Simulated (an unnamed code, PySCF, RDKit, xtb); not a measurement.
# SnSiCF: a search for the lowest isomer, part 2 of 2

Only the formula SnSiCF is given (odd number of electrons). Aim: find the structure of lowest free energy at 600 K, then its properties.

xtb, the unnamed code and PySCF; isolated molecules. Earlier steps stand in the parts before.

**13. Density, orbitals and dipole (PBE0/def2-TZVPD)**

Input file input.yaml:

```yaml
crystal:
  periodic: [false, false, false]
  atoms:
    - symbol: C
      position_ang: [-0.492068, -0.052722, -0.494740]
    - symbol: F
      position_ang: [1.177489, 0.312395, 1.877085]
    - symbol: Si
      position_ang: [-0.204666, 0.644183, 1.062395]
    - symbol: Sn
      position_ang: [-1.812486, -0.131435, -1.987180]
basis:
  gaussian:
    orbitals: def2-TZVPD
magnetization:
  spin_polarized: true
  initial_magnetization: 1
hamiltonian:
  xc: pbe0
output: {forces: true, orbitals: {seedname: orbitals}}
```

The run is started by

```
$ dft run input.yaml --threads 1 --pin off --max-ram 2610MiB --events-out events.jsonl --progress --plain --runs-dir runs
```

What it wrote, cut to the lines that bear on the results:

```text
Warning: RAYON_NUM_THREADS=1 ignored (pool sized by the plan → 1); use --threads N
Functional definition: PBE0
  name "PBE0"
[...]
1155 factors; their error is unknown
[...]
mean field -17455.84681796 eV, -641.4905385622 hartree, gradient 4.0e-5 eV, S^2 0.760433; 4 other end points of the search recorded, 0 dependent functions left out
[...]
reference -17455.84685396 eV, -641.4905398851 hartree; 26, 25 occupied and 150, 151 virtual orbitals, 1155 factors
Total energy: -17455.84685396 eV, -641.4905398851 hartree
Atom 0 at    -0.492068    -0.052722    -0.494740 Å, force    -0.208520     0.127830     0.018635 eV/Å
Atom 1 at     1.177489     0.312395     1.877085 Å, force    -0.755317     0.193067    -0.423976 eV/Å
Atom 2 at    -0.204666     0.644183     1.062395 Å, force     0.606293    -0.390249    -0.085796 eV/Å
Atom 3 at    -1.812486    -0.131435    -1.987180 Å, force     0.357544     0.069351     0.491137 eV/Å
Dipole moment:    -0.530986     0.055026    -0.443483 e Å
```

Run time: 40 s. Hardware: 1 thread of Intel Xeon at 2.50GHz (Skylake/Cascade Lake), shared host.

**14. Frequencies after a tight-binding relaxation (GFN2-xTB)**

Input file start.xyz:

```xyz
4
c880
C     -0.492068    -0.052722    -0.494740
F      1.177489     0.312395     1.877085
Si    -0.204666     0.644183     1.062395
Sn    -1.812486    -0.131435    -1.987180
```

The run is started by

```
$ xtb start.xyz --gfn 2 --ohess tight --uhf 1
```

What it wrote, cut to the lines that bear on the results:

```text
* xtb version 6.7.1
[...]
          :  # basis functions                  28          :
[...]
          :  # electrons                        19          :
[...]
          :  Hamiltonian                  GFN2-xTB          :
[...]
          :  net charge                          0          :
          :  unpaired electrons                  1          :
[...]
   *** convergence criteria satisfied after 26 iterations ***
[...]
   *** GEOMETRY OPTIMIZATION CONVERGED AFTER 6 ITERATIONS ***
[...]
   *** convergence criteria satisfied after 3 iterations ***
[...]
         ::                     SUMMARY                     ::
         :::::::::::::::::::::::::::::::::::::::::::::::::::::
         :: total energy             -10.620775907466 Eh    ::
         :: gradient norm              0.000212589039 Eh/a0 ::
         :: HOMO-LUMO gap              1.477030621886 eV    ::
         ::.................................................::
         :: SCC energy               -10.674982873958 Eh    ::
         :: -> isotropic ES            0.019809782755 Eh    ::
         :: -> anisotropic ES          0.005177233212 Eh    ::
         :: -> anisotropic XC         -0.009454002171 Eh    ::
         :: -> dispersion             -0.003071657407 Eh    ::
         :: repulsion energy           0.054206966492 Eh    ::
         :: add. restraining           0.000000000000 Eh    ::
         :: total charge               0.000000000000 e     ::
         :::::::::::::::::::::::::::::::::::::::::::::::::::::
[...]
        10        1.0000           -0.2948012              -8.0219 (HOMO)
        11                         -0.2405218              -6.5449 (LUMO)
[...]
     #   Z          covCN         q      C6AA      α(0)
     1   6 C        1.779    -0.263    39.210    10.122
     2   9 F        0.704    -0.280    12.102     4.108
     3  14 Si       1.623     0.424   184.658    28.907
     4  50 Sn       0.926     0.119   516.128    49.867
[...]
molecular dipole:
                 x           y           z       tot (Debye)
 q only:       -0.939       0.352      -0.323
   full:       -1.277       0.246      -0.860       3.964
molecular quadrupole (traceless):
[...]
          | TOTAL ENERGY              -10.620775907203 Eh   |
          | TOTAL ENTHALPY            -10.608292553360 Eh   |
          | TOTAL FREE ENERGY         -10.646281482804 Eh   |
          | GRADIENT NORM               0.000213379661 Eh/α |
[...]
```

**15. Electronic excitations (TD-PBE0/def2-SVPD)**

Input file calc.py:

```python
from pyscf import gto, dft, tdscf

system = gto.Mole()
system.atom = [
    ('C', (-0.492068, -0.052722, -0.494740)),
    ('F', (1.177489, 0.312395, 1.877085)),
    ('Si', (-0.204666, 0.644183, 1.062395)),
    ('Sn', (-1.812486, -0.131435, -1.987180)),
]
system.basis = 'def2-svpd'
system.max_memory = 1860
system.spin = 1
system.verbose = 3
system.ecp = {'Sn': 'def2-svp'}
system.build()

mf = dft.UKS(system)
mf.xc = 'pbe0'
mf = mf.density_fit(auxbasis='def2-universal-jkfit')
mf.max_cycle = 100
mf.grids.level = 2
mf.kernel()
if not mf.converged:
    mf = mf.newton().run(mf.mo_coeff, mf.mo_occ)

e_tot = mf.e_tot
print('Final energy', e_tot)

td = tdscf.TDA(mf)
td.nstates = 5
td.kernel()
td.analyze()
roots = td.e * 27.211386
osc = td.oscillator_strength()
print('state   eV      nm      f')
for i, (w, f) in enumerate(zip(roots, osc), 1):
    print('%3d %9.4f %8.1f %9.5f' % (i, w, 1239.842 / w, f))
```

The run is started by

```
$ OMP_NUM_THREADS=1 python calc.py
```

What it wrote:

```text
WARN: HOMO -0.604921468814724 >= LUMO -0.604921468814724

converged SCF energy = -641.221737283153  <S^2> = 0.75986721  2S+1 = 2.009843
Final energy -641.2217372831526
Excitation energies (eV)
[1.34355995 1.4372825  2.05383207 2.20225222 2.36742613]

** Excitation energies and oscillator strengths **
state   eV      nm      f
  1    1.3436    922.8   0.00103
  2    1.4373    862.6   0.01910
  3    2.0538    603.7   0.00154
  4    2.2023    563.0   0.00348
  5    2.3674    523.7   0.00746
```

The roots found:

| excited state | energy (eV) | strength |
| --- | --- | --- |
| 1 | 1.344 | 0.0010 |
| 2 | 1.437 | 0.0191 |
| 3 | 2.054 | 0.0015 |
| 4 | 2.202 | 0.0035 |
| 5 | 2.367 | 0.0075 |

**16. The cation at the same geometry (PBE0/def2-TZVPD)**

Edit input.yaml of step 13 so:

```diff
@@ -14,7 +14,4 @@
     orbitals: def2-TZVPD
-magnetization:
-  spin_polarized: true
-  initial_magnetization: 1
+total_charge: 1
 hamiltonian:
-  xc: pbe0
-output: {forces: true, orbitals: {seedname: orbitals}}
+  xc: {name: PBE0}
```

The run is started by

```
$ dft run input.yaml --threads 1 --pin off --max-ram 2610MiB --events-out events.jsonl --progress --plain --runs-dir runs
```

What it wrote:

```text
Warning: RAYON_NUM_THREADS=1 ignored (pool sized by the plan → 1); use --threads N
[... 2 set-up lines as earlier in the session ...]
  parameter a = 0.25
  parameter kappa = 0.804
  parameter beta = 0.06672455060314922
  exchange = (1 - a)*pbe_x(kappa = kappa, mu = beta*pi^2/3) + a*exact_x
  correlation = pbe_c(beta = beta)
1155 factors; their error is unknown
mean field evaluation 1: about -17414.4963 eV, gradient 1.2e2 eV
mean field evaluation 2: about -17207.5523 eV, gradient 2.7e2 eV
mean field evaluation 4: about -17431.4635 eV, gradient 7.6e1 eV
mean field evaluation 8: about -17447.6080 eV, gradient 1.4e0 eV
mean field evaluation 16: about -17447.7121 eV, gradient 1.1e-3 eV
mean field -17447.71213408 eV, -641.1915944433 hartree, gradient 2.2e-5 eV, S^2 0.000000; 0 other end points of the search recorded, 0 dependent functions left out
reference -17447.71216912 eV, -641.1915957311 hartree; 25, 25 occupied and 151, 151 virtual orbitals, 1155 factors
Total energy: -17447.71216912 eV, -641.1915957311 hartree
```

Run time: 9.9 s. Hardware: 1 thread of Intel Xeon at 2.50GHz (Skylake/Cascade Lake), shared host.

Difference from the parent: 8.13 eV. Only this spin of the product was run; a higher spin can lie lower.

**17. The anion at the same geometry (PBE0/def2-TZVPD)**

Input file input.yaml:

```yaml
crystal:
  periodic: [false, false, false]
  atoms:
    - {symbol: C, position_ang: [-0.492068, -0.052722, -0.494740]}
    - {symbol: F, position_ang: [1.177489, 0.312395, 1.877085]}
    - {symbol: Si, position_ang: [-0.204666, 0.644183, 1.062395]}
    - {symbol: Sn, position_ang: [-1.812486, -0.131435, -1.987180]}
basis:
  gaussian:
    orbitals: def2-TZVPD
total_charge: -1
hamiltonian:
  xc: pbe0
scf:
  lower_state_search: "off"
```

The run is started by

```
$ dft run input.yaml --threads 1 --pin off --max-ram 2610MiB --events-out events.jsonl --progress --plain --runs-dir runs
```

What it wrote, cut to the lines that bear on the results:

```text
Warning: RAYON_NUM_THREADS=1 ignored (pool sized by the plan → 1); use --threads N
[... 2 set-up lines as earlier in the session ...]
[...]
1155 factors; their error is unknown
[...]
mean field -17457.97731443 eV, -641.5688328633 hartree, gradient 3.5e-6 eV, S^2 0.000000; 0 other end points of the search recorded, 0 dependent functions left out
reference -17457.97734417 eV, -641.5688339562 hartree; 26, 26 occupied and 150, 150 virtual orbitals, 1155 factors
Total energy: -17457.97734417 eV, -641.5688339562 hartree
Checks for a lower state left out: stability, starts, cluster_reference, orbital_swaps, neighbouring_geometries, increment
```

Wall time 5.7 s (1 thread of Intel Xeon at 2.50GHz (Skylake/Cascade Lake), shared host).

Parent less the species with the added electron: 2.13 eV.

**18. The quartet at the same geometry (PBE0/def2-TZVPD)**

Input file input.yaml:

```yaml
crystal:
  periodic: [false, false, false]
  atoms:
    - symbol: C
      position_ang: [-0.492068, -0.052722, -0.494740]
    - symbol: F
      position_ang: [1.177489, 0.312395, 1.877085]
    - symbol: Si
      position_ang: [-0.204666, 0.644183, 1.062395]
    - symbol: Sn
      position_ang: [-1.812486, -0.131435, -1.987180]
basis:
  gaussian:
    orbitals: def2-TZVPD
magnetization:
  spin_polarized: true
  initial_magnetization: 3
hamiltonian:
  xc: {name: PBE0}
```

The run is started by

```
$ dft run input.yaml --threads 1 --pin off --max-ram 2610MiB --events-out events.jsonl --progress --plain --runs-dir runs
```

What it wrote, cut to the lines that bear on the results:

```text
Warning: RAYON_NUM_THREADS=1 ignored (pool sized by the plan → 1); use --threads N
[... 7 set-up lines as earlier in the session ...]
1155 factors; their error is unknown
mean field evaluation 1: about -17439.6738 eV, gradient 5.3e1 eV
mean field evaluation 2: about -17368.0903 eV, gradient 1.0e2 eV
mean field evaluation 4: about -17451.5246 eV, gradient 1.8e1 eV
mean field evaluation 8: about -17453.7834 eV, gradient 6.8e-1 eV
mean field evaluation 16: about -17453.8906 eV, gradient 4.6e-3 eV
mean field evaluation 32: about -17453.9251 eV, gradient 1.6e-1 eV
mean field evaluation 64: about -17453.5136 eV, gradient 3.4e0 eV
mean field -17453.93094818 eV, -641.4201316463 hartree, gradient 5.6e-6 eV, S^2 3.762084; 6 other end points of the search recorded, 0 dependent functions left out
reference -17453.93098514 eV, -641.4201330046 hartree; 27, 24 occupied and 149, 152 virtual orbitals, 1155 factors
Total energy: -17453.93098514 eV, -641.4201330046 hartree
```

It took 1.8 min on 1 thread of Intel Xeon at 2.50GHz (Skylake/Cascade Lake), shared host; peak memory 0.69 GiB.

It lies 1.92 eV above the doublet.

**19. Stability of the SCF solution (PBE0/def2-SVP)**

Input file calc.py:

```python
# F[Si]=[C]=[Sn]
from pyscf import gto, dft

mol = gto.Mole()
mol.atom = [
    ('C', (-0.492068, -0.052722, -0.494740)),
    ('F', (1.177489, 0.312395, 1.877085)),
    ('Si', (-0.204666, 0.644183, 1.062395)),
    ('Sn', (-1.812486, -0.131435, -1.987180)),
]
mol.ecp = {'Sn': 'def2-svp'}
mol.basis = 'def2-svp'
mol.max_memory = 1860
mol.spin = 1
mol.verbose = 3
mol.build()

mf = dft.UKS(mol)
mf.xc = 'pbe0'
mf = mf.density_fit(auxbasis='def2-universal-jkfit')
mf.max_cycle = 100
mf.grids.level = 3
mf.kernel()
if not mf.converged:
    mf = mf.newton().run(mf.mo_coeff, mf.mo_occ)

e_tot = mf.e_tot
print(f'total energy: {e_tot:.8f} hartree')
mo_i, mo_e, stable_i, stable_e = mf.stability(internal=True, external=True, return_status=True)
print('stable: internal', stable_i, 'external', stable_e)
```

The run is started by

```
$ OMP_NUM_THREADS=1 python calc.py
```

What it wrote:

```text
WARN: HOMO -0.605668026232371 >= LUMO -0.605668026232371

converged SCF energy = -641.206606043746  <S^2> = 0.75876401  2S+1 = 2.0087449
total energy: -641.20660604 hartree
<class 'pyscf.df.df_jk.DFUKS'> wavefunction is stable in the internal stability analysis
<class 'pyscf.df.df_jk.DFUKS'> wavefunction is stable in the real -> complex stability analysis
<class 'pyscf.df.df_jk.DFUKS'> wavefunction has an UHF/UKS -> GHF/GKS instability
stable: internal True external False
```

The stability test raises a flag; for an open shell a flag towards a general spinor solution can be the free rotation of the spin.

**20. Outcome**

The summary covers parts 1 to 2.

| quantity | value |
| --- | --- |
| lowest structure found | F[Si]=[C]=[Sn], doublet, Cs |
| next finalist | [F][C]1[Si][Sn]1 ‡, doublet, 12.2 kcal/mol higher in G |
| share at equilibrium, among the finalists | 100.0 % |
| funnel | 30 starts, 10 minima at GFN2-xTB, 8 screening runs, 3 relaxed, 2 ranked |
| harmonic wavenumbers, lowest and highest (B3LYP-D3(BJ)/def2-SVP) | 44 and 1116 cm⁻¹ |
| rotational constants, same geometry | 1.6, 0.02879, 0.02828 cm⁻¹ |
| dipole moment (PBE0/def2-TZVPD) | 3.33 D |
| HOMO energy (highest over α and β) (PBE0/def2-TZVPD) | -6.30 eV |
| LUMO energy (lowest over α and β) (PBE0/def2-TZVPD) | -3.70 eV |
| lowest excitation (TD-PBE0/def2-SVPD) | 1.34 eV (f = 0.001) |
| strongest of the states computed, same level | 1.44 eV (f = 0.019) |
| vertical ionisation energy (to the singlet cation) | 8.13 eV |
| vertical electron affinity | 2.13 eV |
| vertical quartet less doublet | +1.92 eV |

The search ends on `F[Si]=[C]=[Sn]`. The margin of 12.2 kcal/mol over the next finalist is beyond the usual error of the last level; it says nothing of structures that weren't ranked. r2SCAN-D4/def2-SVP, B3LYP-D3(BJ)/def2-SVP and HF/def2-SVP already put its bonding pattern lowest among the structures in one piece; GFN2-xTB favours the doublet [F][Sn][C]#[Si] (c266, not a finalist); HF/STO-3G and MP2/def2-SVP favour the doublet [F][C]1[Si][Sn]1 ‡. A large T1 diagnostic among the finalists warns that one reference determinant may not suffice. It concerns: the winner. Spin-orbit coupling, which matters for elements this heavy, is left out. The stability test raises a flag; for an open shell a flag towards a general spinor solution can be the free rotation of the spin. Lowest found is not proven lowest: the search is finite, and each finalist counts with one conformer.

‡ marks the bonded skeleton alone, with all bonds drawn single: no Lewis structure was assigned that passes a check against the bond lengths.
